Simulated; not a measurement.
# B6Br: a trial structure relaxed, part 2 of 2

Where does this trial cell of B6Br go when cell and atoms are let free?

DFT PBE, scalar-relativistic, plane waves, PAW. The steps go on from the part before.

## (4) Relaxation on the finer mesh

The end of the coarse run is made exact in the group found at a tolerance of 0.06 Å and reduced to its primitive cell.

Input file input.yaml:

```yaml
crystal:
  lattice:
    - [4.0438051193, 0.0, 0.0]
    - [0.0, 4.0438051193, 0.0]
    - [0.0, 0.0, 4.0438051193]
  atoms:
    - { symbol: B, position: [0.5, 0.0, 0.5] }
    - { symbol: B, position: [0.5, 0.5, 0.0] }
    - { symbol: B, position: [0.0, 0.5, 0.5] }
    - { symbol: B, position: [0.0, 0.5, 0.0] }
    - { symbol: B, position: [0.0, 0.0, 0.5] }
    - { symbol: B, position: [0.5, 0.0, 0.0] }
    - { symbol: Br, position: [0.5, 0.5, 0.5] }
basis:
  ecutwfc: 420
kpoints:
  mp_grid: { grid: [10, 10, 10] }
hamiltonian:
  xc: pbe
scf:
  occupations: { method: gaussian, width: 0.1 }
output:
  forces: true
  stress: true
  eigenvalues: true
relax:
  adjacent_minimum: "off"
  f_tol: 0.01
  max_steps: 80
  cell: { stress_tol: 0.05 }
```

Command:

```
$ dft run input.yaml --threads 1 --pin off --max-ram 2560MiB --backend cpu --events-out ev --progress --plain --runs-dir out
```

Log (excerpt; [...] marks lines left out):

```text
Warning: RAYON_NUM_THREADS=1 ignored (pool sized by the plan → 1); use --threads N
[...]
Pseudopotentials: kind: paw
Pseudopotential: B, paw, valence charge 3, recommended cutoff 420 eV (normal), B.paw
Pseudopotential: Br, paw, valence charge 7, recommended cutoff 420 eV (normal), Br.paw
Functional definition: PBE
[...]
Crystal: 7 atoms, lattice volume = 66.126 Å³
Basis set: ecut = 420 eV, 1309 PW (Γ), exchange–correlation on 60×60×60 points (8 copies of the dense FFT grid, shifted against one another)
Bands: 20, of which v1, the nominal top of the filled ones, is band 13 counted from 1 (12 counted from 0)
Symmetry: 48 space group operations
Space group: Pm-3m (ITA 221), of the structure as read, at distance tolerance 4.0e-5 Å
k-points: 56 of 1000
[...]
SCF iter   1: F=—  HF=-3706.596819 eV  |F-HF|=—  |Δ(HF+E_count)|=         —  Δρ=6.64e-3  dr2=6.13e-2  ethr=1.77e-3  ⟨swp⟩=8.0  Hψ=6959  notcnv=0  defer=1
[...]
  F+E_penalty+E_count = -3706.58190863 eV   max|allowed force component| = 9.241e-30 eV/Å   (the final SCF, on the basis selected at the relaxed cell)
  cell:  # Å, volume = 65.9298 Å³
    - [4.039807257348983, -5.135813185032629e-34, 2.4876595115001794e-34]
    - [-4.81482486096809e-34, 4.039807257348983, -2.0061770254033706e-36]
    - [2.4876595115001794e-34, -2.0061770254033706e-36, 4.039807257348983]
  atoms:
    - { symbol: B, position: [0.49999999999999994, -3.742095936740476e-35, 0.49999999999999994] }
    - { symbol: B, position: [0.49999999999999994, 0.49999999999999994, -3.685397513452283e-36] }
    - { symbol: B, position: [4.847715190775958e-35, 0.49999999999999994, 0.49999999999999994] }
    - { symbol: B, position: [2.8349211642498408e-36, 0.49999999999999994, -3.685397513455889e-36] }
    - { symbol: B, position: [-1.133968465628735e-36, -5.66984232839857e-36, 0.49999999999999994] }
    - { symbol: B, position: [0.49999999999999994, 6.236826561257512e-36, 4.252381746295888e-36] }
    - { symbol: Br, position: [0.49999999999999994, 0.49999999999999994, 0.49999999999999994] }
```

It took 14 s on 1 thread of Intel Xeon at 2.80GHz (Skylake/Cascade Lake), shared host; peak memory 0.42 GiB.

The steps of the relaxation:

| step | energy from step 1 (eV/cell) | largest force component (eV/Å) | pressure (GPa) | volume (Å³) |
| --- | --- | --- | --- | --- |
| 1 | 0.0000 | 0.0000 | -0.47 | 66.13 |
| 2 | -0.0004 | 0.0000 | -0.17 | 66.00 |
| 3 | -0.0005 | 0.0000 | 0.00 | 65.93 |
| 4 | -0.0003 | 0.0000 | 0.00 | 65.93 |

Step 1 is the start. Step 4 repeats the geometry before it on a plane-wave basis chosen anew for that cell, so its energy need not be comparable with the rows above.

|  | before | after | change |
| --- | --- | --- | --- |
| a (Å) | 4.044 | 4.040 | -0.1 % |
| b (Å) | 4.044 | 4.040 | -0.1 % |
| c (Å) | 4.044 | 4.040 | -0.1 % |
| volume (Å³/atom) | 9.45 | 9.42 | -0.3 % |
| shortest distance (Å) | 2.022 | 2.020 | -0.1 % |
| space group (0.01 Å) | Pm-3m | Pm-3m | same |

The run keeps the 48 symmetry operations of the start, so it could not have lowered the symmetry.

## (5) Results

This closing draws on all 2 parts. Changes of volume or cell count from the first structure of part 1.

```
                              quantity                                                                      value
symmetry at the end (tolerance 0.05 Å)                                                space group Pm-3m (No. 221)
                     conventional cell  a = 4.040 Å, b = 4.040 Å, c = 4.040 Å, α = 90.00°, β = 90.00°, γ = 90.00°
                                volume                                                               9.42 Å³/atom
              energy over the elements                                                              +1.73 eV/atom
                       gap on the mesh                                                               none (metal)
```

In words: The symmetry goes from space group R-3m (No. 166) to space group Pm-3m (No. 221), and the volume per atom shrinks by 24.2 % from the first guess. With a positive formation energy it can't be a ground state. No finished test with a distortion of lower symmetry is shown, so the end may be a saddle point. The final runs have no spin polarisation, so a magnetic state may lie lower.
